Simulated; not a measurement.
# CH₅AlBClO: geometry optimisation

The task: find the minimum of CH₅AlBClO nearest to the start.

Computed with an electronic-structure code. Level: RKS B3LYP-D4/def2-SVP.

## 1. The system as given

SMILES `O[B]([AlH2])CCl`, 10 atoms, charge 0, spin multiplicity 1.

Atoms are counted from 1 here; the program's logs count them from 0.

Bond lengths: O1–B2 1.362 Å, O1–H6 0.974 Å, B2–Al3 2.159 Å, B2–C4 1.609 Å, Al3–Cl5 2.642 Å, Al3–H7 1.612 Å, Al3–H8 1.612 Å, C4–Cl5 1.847 Å, C4–H9 1.110 Å, C4–H10 1.110 Å. Angles: B2–O1–H6 112.3°, O1–B2–Al3 140.8°, O1–B2–C4 115.0°, Al3–B2–C4 104.3°, B2–Al3–Cl5 69.0°, B2–Al3–H7 121.0°, B2–Al3–H8 120.9°, Cl5–Al3–H7 104.1°, Cl5–Al3–H8 104.0°, H7–Al3–H8 117.6°, B2–C4–Cl5 105.1°, B2–C4–H9 114.8°, B2–C4–H10 114.7°, Cl5–C4–H9 106.3°, Cl5–C4–H10 106.3°, H9–C4–H10 108.8°, Al3–Cl5–C4 81.6°.

Coordinates:

```
O    -1.87728   -0.80022    0.38556
B    -0.65545   -0.24840    0.14350
Al    0.35507    1.65912    0.18093
C     0.47500   -1.28669   -0.33837
Cl    1.98835   -0.26253   -0.60598
H    -2.53160   -0.13858    0.67402
H     0.28634    2.65897   -1.08198
H     1.03002    2.21272    1.53575
H     0.26393   -1.79048   -1.30434
H     0.74881   -2.05512    0.41391
```

## 2. Relaxation

input.yaml reads:

```yaml
crystal:
  periodic: [false, false, false]
  atoms:
    - { symbol: O, position_ang: [-1.877281, -0.800222, 0.385565] }
    - { symbol: B, position_ang: [-0.655446, -0.248396, 0.143498] }
    - { symbol: Al, position_ang: [0.355069, 1.659124, 0.180928] }
    - { symbol: C, position_ang: [0.475002, -1.286694, -0.338371] }
    - { symbol: Cl, position_ang: [1.988354, -0.262526, -0.605978] }
    - { symbol: H, position_ang: [-2.531598, -0.138579, 0.674024] }
    - { symbol: H, position_ang: [0.286339, 2.658974, -1.08198] }
    - { symbol: H, position_ang: [1.030024, 2.21272, 1.535753] }
    - { symbol: H, position_ang: [0.26393, -1.790483, -1.304344] }
    - { symbol: H, position_ang: [0.748806, -2.055118, 0.413906] }
basis:
  gaussian: { orbitals: def2-SVP }
hamiltonian:
  xc: { name: B3LYP }
  dispersion: d4
output:
  forces: true
relax:
  f_tol: 0.003
  max_steps: 120
```

Run with:

```sh
dft run input.yaml --threads 1 --pin off --max-ram 2560MiB --backend cpu --events-out ev --progress --plain --runs-dir out
```

Log, shortened:

```text
Warning: RAYON_NUM_THREADS=1 ignored (pool sized by the plan → 1); use --threads N
[...]
Functional definition: B3LYP
[...]
1086 factors; integrals over basis functions are off by at most 3.5e-4 eV
[...]
mean field -22954.28640409 eV, -843.5544663762 hartree, gradient 1.7e-5 eV, S^2 0.000000; 0 other end points of the search recorded, 0 dependent functions left out
[...]
reference -22954.28667678 eV, -843.5544763972 hartree; 27, 27 occupied and 76, 76 virtual orbitals, 1086 factors
relax step   1: F+E_penalty+E_count = -22954.64956509 eV  Δ(F+E_penalty+E_count) = +0.000e0 eV  max|allowed force component| = 5.006e-1 eV/Å  Δτ_max = 0.0000 Å  (26 SCF iters, accepted)
[...]
relax step   3: F+E_penalty+E_count = -22954.66180095 eV  Δ(F+E_penalty+E_count) = -1.359e-3 eV  max|allowed force component| = 4.374e-2 eV/Å  Δτ_max = 0.0105 Å  (25 SCF iters, accepted)
[...]
relax step   5: F+E_penalty+E_count = -22954.66205354 eV  Δ(F+E_penalty+E_count) = -1.133e-4 eV  max|allowed force component| = 1.470e-2 eV/Å  Δτ_max = 0.0030 Å  (24 SCF iters, accepted)
[...]
relax step   7: F+E_penalty+E_count = -22954.66208439 eV  Δ(F+E_penalty+E_count) = -5.450e-6 eV  max|allowed force component| = 1.434e-2 eV/Å  Δτ_max = 0.0032 Å  (23 SCF iters, accepted)
[...]
relax step   9: F+E_penalty+E_count = -22954.66209203 eV  Δ(F+E_penalty+E_count) = -3.054e-6 eV  max|allowed force component| = 6.682e-4 eV/Å  Δτ_max = 0.0021 Å  (20 SCF iters, accepted)
[...]
relax step  10: F+E_penalty+E_count = -22954.66209386 eV  Δ(F+E_penalty+E_count) = -1.829e-6 eV  max|allowed force component| = 2.028e-3 eV/Å  Δτ_max = 0.0036 Å  (22 SCF iters, accepted)
1086 factors; integrals over basis functions are off by at most 3.4e-4 eV
mean field -22954.29902823 eV, -843.5549303046 hartree, gradient 9.8e-6 eV, S^2 0.000000; 1 other end points of the search recorded, 0 dependent functions left out
[...]
reference -22954.29930091 eV, -843.5549403256 hartree; 27, 27 occupied and 76, 76 virtual orbitals, 1086 factors
Total energy: -22954.66236655 eV, -843.5682827416 hartree
Atom 0 at    -1.859308    -0.786340     0.389948 Å, force     0.000709     0.000349    -0.000120 eV/Å
Atom 1 at    -0.643878    -0.243551     0.142088 Å, force     0.000266    -0.002028    -0.000336 eV/Å
Atom 2 at     0.347840     1.667946     0.182118 Å, force     0.001347     0.000577    -0.000332 eV/Å
Atom 3 at     0.474671    -1.289654    -0.341100 Å, force    -0.001301     0.001475     0.000488 eV/Å
Atom 4 at     2.009024    -0.290115    -0.603448 Å, force     0.000288     0.000105     0.000091 eV/Å
Atom 5 at    -2.518455    -0.143384     0.679091 Å, force    -0.000569     0.000109     0.000183 eV/Å
Atom 6 at     0.280511     2.650283    -1.072432 Å, force    -0.000448     0.000172     0.000010 eV/Å
Atom 7 at     1.003282     2.220701     1.526851 Å, force    -0.000360     0.000043     0.000177 eV/Å
Atom 8 at     0.257637    -1.778383    -1.302743 Å, force     0.000006    -0.000379    -0.000111 eV/Å
Atom 9 at     0.731874    -2.058703     0.402628 Å, force     0.000062    -0.000425    -0.000052 eV/Å
Dipole moment:    -0.386936    -0.415870     0.038966 e Å
```

Wall time 28 s (1 thread of AMD EPYC 9R45 (Zen 5), shared host); peak memory 0.24 GiB.

Energy and force along the way:

| step | energy from step 1 (eV) | largest force component (eV/Å) |
| --- | --- | --- |
| 1 | 0.0000 | 0.5006 |
| 2 | -0.0109 | 0.1937 |
| 3 | -0.0122 | 0.0437 |
| 4 | -0.0124 | 0.0319 |
| 5 | -0.0125 | 0.0147 |
| 6 | -0.0125 | 0.0058 |
| 7 | -0.0125 | 0.0143 |
| 8 | -0.0125 | 0.0043 |
| 9 | -0.0125 | 0.0007 |
| 10 | -0.0125 | 0.0020 |

Bond lengths before and after, largest changes first:

```
   bond  before (Å)  after (Å)  change (Å)
Al3–Cl5       2.642      2.685      +0.043
 Al3–H7       1.612      1.595      -0.017
 Al3–H8       1.612      1.595      -0.017
  C4–H9       1.110      1.100      -0.009
 C4–H10       1.110      1.100      -0.009
  O1–H6       0.974      0.965      -0.009
  O1–B2       1.362      1.354      -0.008
 B2–Al3       2.159      2.154      -0.005
```

## 3. Summary of results

| quantity | value |
| --- | --- |
| energy gained | 0.0125 eV |
| root mean square move | 0.020 Å |
| dipole moment | 2.73 D |

Bond lengths: O1–B2 1.354 Å, O1–H6 0.965 Å, B2–Al3 2.154 Å, B2–C4 1.606 Å, Al3–Cl5 2.685 Å, Al3–H7 1.595 Å, Al3–H8 1.595 Å, C4–Cl5 1.850 Å, C4–H9 1.100 Å, C4–H10 1.100 Å. Angles: B2–O1–H6 113.6°, O1–B2–Al3 140.0°, O1–B2–C4 114.8°, Al3–B2–C4 105.2°, B2–Al3–Cl5 68.4°, B2–Al3–H7 120.8°, B2–Al3–H8 120.8°, Cl5–Al3–H7 104.2°, Cl5–Al3–H8 104.2°, H7–Al3–H8 117.8°, B2–C4–Cl5 105.6°, B2–C4–H9 114.5°, B2–C4–H10 114.5°, Cl5–C4–H9 106.2°, Cl5–C4–H10 106.2°, H9–C4–H10 109.0°, Al3–Cl5–C4 80.8°. No frequencies were computed here.
